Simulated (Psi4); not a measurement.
**PBE/def2-TZVPPD (density fitting, sweep point 5) run of AlClF2 (SMILES [F][Al]([F])[Cl])**

Aim: the vertical ionisation energy of AlClF2 at PBE/def2-TZVPPD (density fitting, sweep point 5), from 2 runs. The job is set up through a Python script.

The results are computed with Psi4 1.11.

## 1. The system as given

AlClF2: 4 atoms, total charge 0, spin state singlet. As SMILES, `[F][Al]([F])[Cl]`. Geometry: relaxed at PBE0-D4/def2-TZVP.

Bond lengths: F1–Al2 1.631 Å, Al2–F3 1.631 Å, Al2–Cl4 2.061 Å. Angles: F1–Al2–F3 119.0°, F1–Al2–Cl4 120.5°, F3–Al2–Cl4 120.5°.

## 2. A single-point energy at PBE/def2-TZVPPD (density fitting, sweep point 5)

Contents of alclf2.py:

```python
import psi4

psi4.set_memory('1600 MB')
psi4.set_num_threads(1)
psi4.core.set_output_file('run.log', False)

molecule = psi4.geometry("""
0 1
F      0.997200     0.721760     1.149640
Al     0.069280    -0.050750     0.053570
F      0.273490    -1.653820    -0.164660
Cl    -1.339980     0.982810    -1.038560
symmetry c1
""")

options = {'basis': 'def2-TZVPPD', 'puream': True, 'scf_type': 'df', 'dft_radial_points': 99, 'dft_spherical_points': 590}
psi4.set_options(options)

E = psi4.energy('PBE')
print(f'total energy {E:.8f} hartree = {E * 27.211386:.5f} eV')
```

On the command line:

```sh
$ python alclf2.py
```

run.log:

```text
[...]
  Running in c1 symmetry.
[...]
  Nuclear repulsion =  198.347935170660406
[...]
  Multiplicity = 1
[...]
  Nalpha       = 24
  Nbeta        = 24
[...]
    Number of basis functions: 179
[...]
   @DF-RKS iter   1:  -901.93408906775846   -3.32595e-01   4.67100e-03 DIIS/ADIIS
[...]
   @DF-RKS iter   9:  -902.14203038009134   -3.22495e-09   8.27140e-08 DIIS
[...]
    Orbital Energies [Eh]
    ---------------------
    Doubly Occupied:
       1A   -100.675331     2A    -55.438600     3A    -24.250940
       4A    -24.250935     5A     -9.190891     6A     -7.010251
       7A     -7.006243     8A     -7.005356     9A     -3.997479
      10A     -2.604367    11A     -2.597559    12A     -2.596998
      13A     -1.077987    14A     -1.069790    15A     -0.766543
      16A     -0.448353    17A     -0.410167    18A     -0.394696
      19A     -0.387299    20A     -0.373035    21A     -0.365949
      22A     -0.365035    23A     -0.321721    24A     -0.313367
[...]
  @DF-RKS Final Energy:  -902.14203038009134
   => Energetics <=
    Nuclear Repulsion Energy =            198.3479351706604064
    One-Electron Energy =               -1647.2718445335572142
    Two-Electron Energy =                 614.2581743006080615
    DFT Exchange-Correlation Energy =     -67.4762953178024674
    Empirical Dispersion Energy =           0.0000000000000000
    VV10 Nonlocal Energy =                  0.0000000000000000
    Total Energy =                       -902.1420303800913416
[...]
 Multipole Moments:
 ------------------------------------------------------------------------------------
     Multipole            Electronic (a.u.)      Nuclear  (a.u.)        Total (a.u.)
 ------------------------------------------------------------------------------------
 L = 1.  Multiply by 2.5417464519 to convert [e a0] to [Debye]
 Dipole X            :          0.6828896           -0.8142203           -0.1313307
 Dipole Y            :         -0.5006779            0.5972125            0.0965347
 Dipole Z            :          0.5289174           -0.6311056           -0.1021882
 Magnitude           :                                                    0.1923775
[...]
```

On the terminal:

```text
total energy -902.14203038 hartree = -24548.53502 eV
```

Wall time 16 s (1 thread of Intel Xeon at 2.70GHz, shared host); peak memory 1.2 GiB.

## 3. The doublet cation at the same level

Contents of job.py:

```python
import psi4

psi4.set_memory('1600 MB')
psi4.set_num_threads(1)
psi4.core.set_output_file('alclf2.out', False)

m = psi4.geometry("""
1 2
F      0.997200     0.721760     1.149640
Al     0.069280    -0.050750     0.053570
F      0.273490    -1.653820    -0.164660
Cl    -1.339980     0.982810    -1.038560
units angstrom
symmetry c1
""")

options = {'basis': 'def2-TZVPPD', 'reference': 'uks', 'puream': True, 'scf_type': 'df', 'dft_radial_points': 99, 'dft_spherical_points': 590, 'maxiter': 100}
psi4.set_options(options)

e, wfn = psi4.energy('PBE', return_wfn=True)
print(f'total energy {e:.8f} hartree = {e * 27.211386:.5f} eV')
```

On the command line:

```sh
$ python job.py
```

alclf2.out:

```text
[...]
  Running in c1 symmetry.
[...]
  Nuclear repulsion =  198.347935170660406
[...]
  Multiplicity = 2
[...]
  Nalpha       = 24
  Nbeta        = 23
[...]
    Number of basis functions: 179
[...]
   @DF-UKS iter   1:  -901.47151943775361    1.29975e-01   4.43188e-03 DIIS/ADIIS
[...]
   @DF-UKS iter  13:  -901.69252622763884   -5.21266e-09   1.55070e-07 DIIS
[...]
   @S^2 Observed:                7.524400143E-01
[...]
    Orbital Energies [Eh]
    ---------------------
    Alpha Occupied:
       1A   -101.004440     2A    -55.693626     3A    -24.506342
       4A    -24.506337     5A     -9.515916     6A     -7.341961
       7A     -7.331677     8A     -7.326962     9A     -4.251457
      10A     -2.857645    11A     -2.852265    12A     -2.850861
      13A     -1.325258    14A     -1.317240    15A     -1.077993
      16A     -0.698451    17A     -0.656329    18A     -0.655011
      19A     -0.635092    20A     -0.628574    21A     -0.624107
      22A     -0.612585    23A     -0.608929    24A     -0.603750
    Alpha Virtual:
      25A     -0.311541    26A     -0.270825    27A     -0.201816
[...]
  @DF-UKS Final Energy:  -901.69252622763884
   => Energetics <=
    Nuclear Repulsion Energy =            198.3479351706604064
    One-Electron Energy =               -1634.2811175371266472
    Two-Electron Energy =                 601.3594077714788000
    DFT Exchange-Correlation Energy =     -67.1187516326513105
    Empirical Dispersion Energy =           0.0000000000000000
    VV10 Nonlocal Energy =                  0.0000000000000000
    Total Energy =                       -901.6925262276388366
[...]
 Multipole Moments:
 ------------------------------------------------------------------------------------
     Multipole            Electronic (a.u.)      Nuclear  (a.u.)        Total (a.u.)
 ------------------------------------------------------------------------------------
 L = 1.  Multiply by 2.5417464519 to convert [e a0] to [Debye]
 Dipole X            :          0.0838135           -0.8142203           -0.7304068
 Dipole Y            :         -0.0612746            0.5972125            0.5359379
 Dipole Z            :          0.0645910           -0.6311056           -0.5665146
 Magnitude           :                                                    1.0684860
[...]
```

Standard output:

```text
total energy -901.69252623 hartree = -24536.30338 eV
```

Run time: 30 s. Hardware: 1 thread of Intel Xeon at 2.70GHz, shared host; peak memory 1.2 GiB.

## 4. Summary of results

Level: PBE/def2-TZVPPD (density fitting, sweep point 5).

```
                                          quantity          value
                      singlet AlClF2: total energy  -902.14203 Eh
                     singlet AlClF2: dipole moment         0.49 D
                       singlet AlClF2: HOMO energy       -8.53 eV
                       singlet AlClF2: LUMO energy       -2.43 eV
                     singlet AlClF2: HOMO–LUMO gap        6.10 eV
                      doublet cation: total energy  -901.69253 Eh
doublet cation: HOMO energy (highest over α and β)      -16.19 eV
 doublet cation: LUMO energy (lowest over α and β)      -15.75 eV
                              doublet cation: ⟨S²⟩          0.752
vertical ionisation energy (to the doublet cation)      12.232 eV
```

In words: Removing an electron at fixed nuclei costs 12.23 eV (1180 kJ/mol). −ε(HOMO) before ionisation, 8.53 eV, is 3.70 eV below this ionisation energy.
